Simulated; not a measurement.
# TiCuS2 (NaFeO2 type): one cell, many starting occupations

Aim: start the open shells of TiCuS2 (NaFeO2 type) from different occupation matrices at one fixed cell, and see in which states the SCF ends. Cell and atoms stay fixed. The cell was built by placing the elements on the sites of a structure type; the runs don't test whether it is the stable form.

Program: an electronic-structure code. Level of theory: DFT PBE+U (U_eff = 8 eV on Ti d), plane waves, PAW. These are calculated values, not measurements.

3 further runs of the same task are left out: 3 that didn't finish.

**1. Starting point**

Symmetry: R-3m, No. 166, trigonal system. The conventional cell has a = 3.621 Å, b = 3.621 Å, c = 19.716 Å, α = 90.00°, β = 90.00°, γ = 120.00°. Cu (site symmetry -3m) is surrounded by 6 S at 2.87 Å. Ti (site symmetry -3m) is surrounded by 6 S at 2.47 Å. S (site symmetry 3m) has 3 Ti at 2.47 Å and 3 Cu at 2.87 Å as nearest neighbours.

Structure file:

```cif
data_structure
_symmetry_space_group_name_H-M 'P 1'
_symmetry_Int_Tables_number 1
_cell_length_a 6.8966
_cell_length_b 6.8966
_cell_length_c 6.8966
_cell_angle_alpha 30.436
_cell_angle_beta 30.436
_cell_angle_gamma 30.436
_cell_volume 74.61
loop_
_atom_site_label
_atom_site_type_symbol
_atom_site_fract_x
_atom_site_fract_y
_atom_site_fract_z
_atom_site_occupancy
Cu1 Cu 0.50000 0.50000 0.50000 1
Ti1 Ti 0.00000 0.00000 0.00000 1
S1 S 0.26670 0.26670 0.26670 1
S2 S 0.73330 0.73330 0.73330 1
```

Magnetic order typed: ferromagnetic.

The runs: from atoms, symmetry kept, no search; natural orbitals of the symmetric run, filled by rank; random orbitals: single harmonics, first filling; random orbitals: drawn by pairs, first filling.

**2. From atoms, symmetry kept, no search**

The input, input.yaml:

```yaml
crystal:
  lattice:
    - [1.81031522, 1.04518598, 6.57213507]
    - [-1.81031522, 1.04518598, 6.57213507]
    - [0.0, -2.09037196, 6.57213507]
  atoms:
    - { symbol: Cu, position: [0.5, 0.5, 0.5] }
    - { symbol: Ti, position: [0.0, 0.0, 0.0], spin: 1.0 }
    - { symbol: S, position: [0.2667, 0.2667, 0.2667] }
    - { symbol: S, position: [0.7333, 0.7333, 0.7333] }
basis:
  ecutwfc: 420
  ecutrho_ratio: 4
kpoints:
  mp_grid: { grid: [6, 6, 6] }
hamiltonian:
  xc: pbe
  hubbard: { sites: [{ site: 1, l: d, u_eff: 8.0 }] }
scf:
  occupations: { method: gaussian, width: 0.05 }
  lower_state_search: "off"
  max_iter: 150
output:
  forces: true
  stress: true
  eigenvalues: true
  populations: true
  hubbard: { sites: [{ site: 1, l: d }] }
magnetization:
  spin_polarized: true
```

Started as:

```sh
$ dft run input.yaml --threads 2 --pin off --max-ram 3072MiB --backend cpu --events-out ev --progress --plain --runs-dir out
```

The log of the run:

```text
Warning: RAYON_NUM_THREADS=2 ignored (pool sized by the plan → 2); use --threads N
basis.fft_grid_basis auto: the FFT boxes are laid along the combinations [[1, 0, -1], [0, 1, -1], [0, 0, 1]] of the cell's own vectors, 3.621, 3.621 and 6.897 Å long. The dense box has 25×25×48 points. Along the cell's own vectors, as sized, it would have 48×48×48, 3.69 times as many. Of the 12 symmetry operations that the crystal satisfies within crystal.symmetry.tolerance (time reversal apart; of a slab, those that keep its plane) the dense box along the cell's own vectors carries 12, and the one as laid loses 8 of those. basis.fft_grid_basis: typed keeps the cell's own vectors: state it where this run's energies or levels are differenced outside the engine with another run's, or held beside a run that keeps those vectors.
Cu: projections on atomic orbitals take those of the free atom [Ne] 3s2 3p6 3d10 4s1, of charge +0.00 (hamiltonian.pseudopotentials.projection_atoms); the dataset's partial waves leave at most 2.0e-6 of an orbital's norm unspanned inside its sphere
Ti: projections on atomic orbitals take those of the free atom [Ne] 3s2 3p6 3d2 4s2, of charge +0.00 (hamiltonian.pseudopotentials.projection_atoms); the dataset's partial waves leave at most 4.1e-7 of an orbital's norm unspanned inside its sphere
S: projections on atomic orbitals take those of the free atom [Ne] 3s2 3p4, of charge +0.00 (hamiltonian.pseudopotentials.projection_atoms); the dataset's partial waves leave at most 1.6e-7 of an orbital's norm unspanned inside its sphere
Engine: dft, aarch64-unknown-linux-gnu
Pseudopotentials: kind: paw
Pseudopotential: Cu, paw, valence charge 19, recommended cutoff 420 eV (normal), Cu.paw
Pseudopotential: Ti, paw, valence charge 12, recommended cutoff 420 eV (normal), Ti.paw
Pseudopotential: S, paw, valence charge 6, recommended cutoff 420 eV (normal), S.paw
Functional definition: PBE
  parameter kappa = 0.804
  parameter beta = 0.06672455060314922
  exchange = pbe_x(kappa = kappa, mu = beta*pi^2/3)
  correlation = pbe_c(beta = beta)
Crystal: 4 atoms, lattice volume = 74.611 Å³
Basis set: ecut = 420 eV, 1449 PW (Γ), FFT grids on a1−a3, a2−a3, a3, exchange–correlation on 50×50×96 points (8 copies of the dense FFT grid, shifted against one another)
Bands: 27, of which v1, the nominal top of the filled ones, is band 22 counted from 1 (21 counted from 0)
Symmetry: 12 space group operations
Space group: R-3m (ITA 166), of the structure as read, at distance tolerance 4.2e-5 Å
Magnetic group: BNS 166.97 (UNI 1327), of the structure as read, at distance tolerance 4.2e-5 Å
k-points: 32 of 216
Non-local potential: Cu, projectors of the file, l = 0: 3, l = 1: 2, l = 2: 3, l = 3: 1
Non-local potential: Ti, projectors of the file, l = 0: 3, l = 1: 2, l = 2: 3, l = 3: 1
Non-local potential: S, projectors of the file, l = 0: 2, l = 1: 2, l = 2: 2
PAW form: soft (Blöchl's): semilocal exchange-correlation on the pseudo side does not see the compensation charge
PAW one-centre angular grid: Cu, 590 points (default); XC on 64 Gauss nodes
PAW one-centre angular grid: Ti, 590 points (default); XC on 64 Gauss nodes
PAW one-centre angular grid: S, 110 points (default); XC on 64 Gauss nodes
Initial density: superposition of atomic densities (chi_scale 0.1, normalization cell, long waves kept (reshape's long-wave potential 0.09 eV rms))
Starting moments: Σ|m| = 1 μB on 1 of 4 sites
Initial wavefunctions: pseudopotential atomic-orbital guess
Functional: x = pbe(κ = 0.804, μ = 0.2195149727645171), c = pbe(β = 0.06672455060314922)
SCF iter   1: F=—  HF=-10927.356304 eV  |F-HF|=—  |Δ(HF+E_count)|=         —  Δρ=2.07e-1 (↑2.07e-1 ↓1.47e-1)  dr2=1.35e2  dr2_m=2.75e0  M=3.098 μB ∫|m|=3.428 μB  β_m=1.00  ethr=3.10e-3  ⟨swp⟩=5.4  Hψ=7028  notcnv=0
preconditioner: auto → Kerker (q_TF=auto, 2.489 Å⁻¹)  [metal: Δε(μ)=0.006 eV  Ē_g=5.943 eV  σ=0.050 eV  W_gap=0.07  n_scr=22 (ndim 8)  ℏωp=22.3 eV  f_vac=0.000  D(μ)=18.51/eV (n_scr^D=368)]
spin=Collinear: Kerker preconditioning applied to the charge; magnetization (m = ρ↑ − ρ↓) channel mixes plain (no charge-response kernel on spin).
SCF iter   2: F=—  HF=-10929.907536 eV  |F-HF|=—  |Δ(HF+E_count)|=    2.55e0  Δρ=1.30e-1 (↑1.30e-1 ↓9.52e-2)  dr2=1.64e1  dr2_m=1.97e0  M=1.000 μB ∫|m|=1.529 μB  β_m=0.30  ethr=3.10e-3  ⟨swp⟩=3.6  Hψ=5015  notcnv=0  defer=43
SCF iter   3: F=—  HF=-10924.951244 eV  |F-HF|=—  |Δ(HF+E_count)|=    4.96e0  Δρ=6.99e-2 (↑6.99e-2 ↓4.39e-2)  dr2=4.10e0  dr2_m=8.61e-1  M=1.000 μB ∫|m|=1.579 μB  β_m=0.30  ethr=3.10e-3  ⟨swp⟩=3.0  Hψ=4492  notcnv=0  defer=67
SCF iter   4: F=—  HF=-10924.806729 eV  |F-HF|=—  |Δ(HF+E_count)|=   1.45e-1  Δρ=8.32e-2 (↑8.32e-2 ↓6.72e-2)  dr2=2.49e1  dr2_m=1.29e-1  M=2.079 μB ∫|m|=2.836 μB  β_m=1.00  ethr=3.10e-3  ⟨swp⟩=2.9  Hψ=4010  notcnv=0  defer=78
SCF iter   5: F=—  HF=-10924.271451 eV  |F-HF|=—  |Δ(HF+E_count)|=   5.35e-1  Δρ=2.73e-2 (↑2.73e-2 ↓2.23e-2)  dr2=1.74e-1  dr2_m=3.78e-1  M=1.000 μB ∫|m|=2.065 μB  β_m=0.30  ethr=3.10e-3  ⟨swp⟩=2.6  Hψ=2958  notcnv=0  defer=47
SCF iter   6: F=—  HF=-10924.466820 eV  |F-HF|=—  |Δ(HF+E_count)|=   1.95e-1  Δρ=2.31e-2 (↑2.31e-2 ↓1.66e-2)  dr2=1.29e-1  dr2_m=2.31e-1  M=1.000 μB ∫|m|=1.974 μB  β_m=0.30  ethr=4.06e-4  ⟨swp⟩=2.1  Hψ=2523  notcnv=0  defer=69
SCF iter   7: F=—  HF=-10924.761201 eV  |F-HF|=—  |Δ(HF+E_count)|=   2.94e-1  Δρ=1.64e-2 (↑1.51e-2 ↓1.64e-2)  dr2=1.23e-1  dr2_m=1.25e-1  M=1.002 μB ∫|m|=1.930 μB  β_m=0.30  ethr=3.00e-4  ⟨swp⟩=3.0  Hψ=3201  notcnv=0  defer=69
SCF iter   8: F=—  HF=-10925.192474 eV  |F-HF|=—  |Δ(HF+E_count)|=   4.31e-1  Δρ=2.01e-2 (↑2.01e-2 ↓1.01e-2)  dr2=1.22e-1  dr2_m=1.49e-1  M=1.000 μB ∫|m|=1.638 μB  β_m=0.30  ethr=2.87e-4  ⟨swp⟩=2.3  Hψ=2975  notcnv=0  defer=76
SCF iter   9: F=—  HF=-10925.610086 eV  |F-HF|=—  |Δ(HF+E_count)|=   4.18e-1  Δρ=2.18e-2 (↑2.18e-2 ↓6.19e-3)  dr2=3.99e-1  dr2_m=1.10e-1  M=1.000 μB ∫|m|=1.496 μB  β_m=0.30  ethr=2.85e-4  ⟨swp⟩=2.2  Hψ=2355  notcnv=0  defer=80
SCF iter  10: F=—  HF=-10925.893178 eV  |F-HF|=—  |Δ(HF+E_count)|=   2.83e-1  Δρ=2.09e-2 (↑2.09e-2 ↓7.18e-3)  dr2=5.87e-1  dr2_m=6.84e-2  M=1.000 μB ∫|m|=1.416 μB  β_m=0.30  ethr=2.85e-4  ⟨swp⟩=2.0  Hψ=2478  notcnv=0  defer=84
[... 1 line left out ...]
spin-set hold released at iteration 10 (site moments contracting): the magnetisation degrees of freedom join the quasi-Newton model from the next iteration; the mixer history was flushed
[... 5 lines left out ...]
SCF iter  16: F=—  HF=-10926.168398 eV  |F-HF|=—  |Δ(HF+E_count)|=   3.08e-5  Δρ=1.55e-4 (↑1.55e-4 ↓1.17e-4)  dr2=8.49e-5  dr2_m=8.96e-7  M=1.000 μB ∫|m|=1.243 μB  β_m=0.95  ethr=2.84e-7  ⟨swp⟩=2.1  Hψ=2472  notcnv=0  defer=77
SCF iter  17: F=—  HF=-10926.168392 eV  |F-HF|=—  |Δ(HF+E_count)|=   6.36e-6  Δρ=3.36e-5 (↑3.20e-5 ↓3.36e-5)  dr2=4.19e-6  dr2_m=2.42e-8  M=1.000 μB ∫|m|=1.241 μB  β_m=0.96  ethr=1.98e-7  ⟨swp⟩=2.0  Hψ=2383  notcnv=0  defer=78
SCF iter  18: F=—  HF=-10926.168391 eV  |F-HF|=—  |Δ(HF+E_count)|=   5.56e-7  Δρ=1.39e-5 (↑1.39e-5 ↓1.15e-5)  dr2=8.21e-7  dr2_m=1.76e-8  M=1.000 μB ∫|m|=1.241 μB  β_m=0.98  ethr=9.75e-9  ⟨swp⟩=2.0  Hψ=2743  notcnv=0  defer=78
iter 19 met the thresholds in force, and the SCF goes on: an eigenvalue changes by 0.76 meV, over its tolerance of 0.50 meV (output.eigenvalues, Limitations)
SCF iter  19: F=-10926.168391 eV  HF=-10926.168391 eV  |F-HF|=2.19e-8  |Δ(HF+E_count)|=   5.83e-8  Δρ=4.94e-6 (↑4.94e-6 ↓4.67e-6)  dr2=9.72e-8  dr2_m=2.22e-9  M=1.000 μB ∫|m|=1.241 μB  β_m=0.99  ethr=2.33e-10  ⟨swp⟩=8.4  Hψ=7586  notcnv=0
iter 20 met the thresholds in force, and the SCF goes on: an eigenvalue changes by 0.98 meV, over its tolerance of 0.50 meV (output.eigenvalues, Limitations)
SCF iter  20: F=-10926.168391 eV  HF=-10926.168391 eV  |F-HF|=1.93e-8  |Δ(HF+E_count)|=   2.27e-8  Δρ=3.37e-6 (↑3.37e-6 ↓2.18e-6)  dr2=2.48e-8  dr2_m=8.35e-10  M=1.000 μB ∫|m|=1.241 μB  β_m=1.00  ethr=2.26e-10  ⟨swp⟩=2.1  Hψ=5349  notcnv=0
Mixer restart at iter 20: flushing history
SCF iter  21: F=-10926.168391 eV  HF=-10926.168391 eV  |F-HF|=5.73e-7  |Δ(HF+E_count)|=   9.97e-8  Δρ=1.28e-5 (↑1.28e-5 ↓1.17e-5)  dr2=5.16e-7  dr2_m=4.04e-10  M=1.000 μB ∫|m|=1.241 μB  β_m=1.00  ethr=5.77e-11  ⟨swp⟩=2.3  Hψ=3051  notcnv=0  κ⁻¹=1.0e0(r=1)
SCF iter  22: F=-10926.168391 eV  HF=-10926.168391 eV  |F-HF|=3.49e-9  |Δ(HF+E_count)|=   9.75e-8  Δρ=1.25e-6 (↑1.25e-6 ↓1.23e-6)  dr2=3.28e-9  dr2_m=2.46e-11  M=1.000 μB ∫|m|=1.241 μB  ethr=5.77e-11  ⟨swp⟩=2.1  Hψ=5708  notcnv=0
SCF 1 converged in 22 iterations: F = -10926.168391 eV  dr2 = 3.28e-9
SCF converged after 22 iterations
an eigenvalue changed by more than its tolerance at an iteration that met the thresholds in force, so the SCF went on 2 times, its first undamped step at iteration 20: the last check found none over its tolerance
Magnetization: 1.0000 μB (22.0000 up, 21.0000 down)
Absolute magnetization: 1.2406 μB (∫|ρ↑−ρ↓|, with the PAW one-centre terms)
Spin contamination: 0.0176 ħ² per cell (⟨S²⟩ above its minimum at these occupations)
Per-site moments (μB) at R_I (Å): [(-0.005609926508455716, 1.185506146200361), (0.9037059578072765, 1.0184361873816705), (-0.04187176601496149, 1.018436187381671), (-0.041871766014961245, 1.0184361873816705)]
Free energy (F): -10926.168391 eV
Harris-Foulkes:  -10926.168391 eV  (|F-HF|=3.49e-9)
Internal energy: -10926.168391 eV  (E = F + TS)
E sigma→0 (E₀):  -10926.168391 eV
Fermi energy:    9.404795 eV
--- Per-component energies (eV) ---
  E_band       = -676.842297
  E_kinetic    = 786.771690
  E_local      = -6740.986862  (includes V_loc(G=0)·N_el)
  E_nonlocal   = 477.258315
  E_hartree    = 2939.401345
  E_xc         = -378.601960
  E_vxc        = -408.637341  (∫ρ·V_xc dr)
  E_hubbard    = 4.113225  (on-site DFT+U / exact-exchange correction)
  E_vhub       = -1.011381  (the Hubbard potential's part of the band-sum identity)
  E_paw        = -3930.922421  (= ΣΔE_a)
  E_vpaw       = -669.034128  (= ΣTr[D̂ρ^β])
  E_aug_tail   = 0.000411  (compensation charges beyond the density's cutoff)
  E_ewald      = -4083.202133
  E_smearing   = -0.000000  (= −TS)
  E_closure    = -0.000000  (closes the sum)
  Σ components = -10926.168391   (vs F -10926.168391, Δ=0.00e0)
--- Forces (eV/Å), atoms counted from 1 ---
  atom   1  Cu    -0.00000000     0.00000000     0.00000000
  atom   2  Ti    -0.00000000     0.00000000    -0.00000000
  atom   3  S     -0.00000000     0.00000000    -2.27464282
  atom   4  S      0.00000000    -0.00000000     2.27464282
  max |Σ_I F_I| component: 8.67e-18 eV/Å
--- Stress (GPa, compression-positive) ---
        6.729369       0.000000      -0.000000
        0.000000       6.729369      -0.000000
       -0.000000       0.000000       0.688965
  P = ⅓ Tr σ = 4.7159 GPa (47.159 kbar)
--- Band table (eV; the first three rows and the last of 64) ---
  k-point 0 ↑: bands = ["-101.7982", "-59.2322", "-59.2317", "-59.2317", "-50.0966", "-26.4192", "-26.4192", "-26.0355", "-5.0039", "-3.4741", "1.6961", "5.6564", "5.7235", "5.7235", "7.2915", "7.7930", "7.8362", "7.8362", "7.9287", "7.9287", "8.0107", "8.0107", "10.5740", "11.7437", "11.7437", "12.4103", "12.4103"]
  k-point 1 ↑: bands = ["-101.7981", "-59.2321", "-59.2319", "-59.2317", "-50.0940", "-26.4365", "-26.4230", "-26.0322", "-4.7253", "-3.3903", "2.0535", "5.0643", "5.6879", "5.7728", "6.5341", "7.1545", "7.3974", "7.7843", "7.9046", "7.9158", "8.1597", "8.5022", "10.7672", "11.7401", "11.9547", "12.0881", "12.2392"]
  k-point 2 ↑: bands = ["-101.7979", "-59.2323", "-59.2321", "-59.2318", "-50.0893", "-26.4701", "-26.4308", "-26.0261", "-4.0462", "-3.2700", "2.9508", "4.2150", "4.5810", "5.9136", "5.9658", "6.6225", "6.7088", "7.7145", "8.0273", "8.0544", "8.2042", "8.4381", "10.6270", "11.4928", "11.7782", "12.8583", "13.1167"]
  k-point 31 ↓: bands = ["-101.8070", "-59.2474", "-59.2374", "-59.2374", "-49.1539", "-25.7393", "-25.7393", "-24.5796", "-4.8708", "-3.6932", "4.6187", "5.0822", "6.1575", "6.1575", "7.2269", "7.2269", "7.7534", "7.8765", "7.8765", "8.6199", "8.6199", "12.1706", "12.1706", "12.2197", "13.0134", "13.0134", "13.4371"]
Occupation matrices written to <dir>
--- Löwdin populations: 4 sites ---
  site symbol       q [e]    m [muB]
     0     Cu     18.4462     0.0022
     1     Ti     10.8693     1.1207
     2      S      6.7391    -0.0676
     3      S      6.7391    -0.0676
  spilling = 0.004797 (of n_electrons = 43.000000)
--- Occupation matrices: 1 shell (run DFT+U table (all-electron-ortho-atomic); ε = 2.06e-3) ---
  Ti1 d_3D: site group D3d (-3m)
  Ti1 d_3D up     Tr n = 1.7067  λ = 0.056 0.056 0.303 0.303 0.989  [2× x2-y2 0.27 (T2g 0.98) Eg(1.00) | 2× xz 0.27 (Eg 0.98) Eg(1.00) | z2 1.00 (T2g 1.00) A1g(1.00)]
  Ti1 d_3D dn     Tr n = 0.6027  λ = 0.038 0.051 0.051 0.231 0.231  [z2 1.00 (T2g 1.00) A1g(1.00) | 2× x2-y2 0.29 (T2g 0.99) Eg(1.00) | 2× xz 0.29 (Eg 0.99) Eg(1.00)]
  Tr n, λ and their labels are of the run-group-symmetrised matrices; stabiliser: 12 of 24 elements of G0×{1,Θ} (closed), max defect 7.5e-16 at τ = 4.4e-4
```

Run time: 23 s. Hardware: 2 threads of Arm Neoverse N1, shared host; peak memory 0.49 GiB.

Result: a gap on the mesh of 1.39 eV, pressure 4.7 GPa, moments in spheres Ti 0.90 μB, largest force component 2.27 eV/Å, 12 symmetry operations imposed.

How the shells are filled (orbitals counted by the eigenvalues of the occupation matrices):

```tsv
shell	channel	electrons	over 0.8	0.2 to 0.8	under 0.2
Ti 3d (atom 2)	up	1.71	1	2	2
Ti 3d (atom 2)	down	0.60	0	2	3
```

(Part 1 of 4 ends here.)
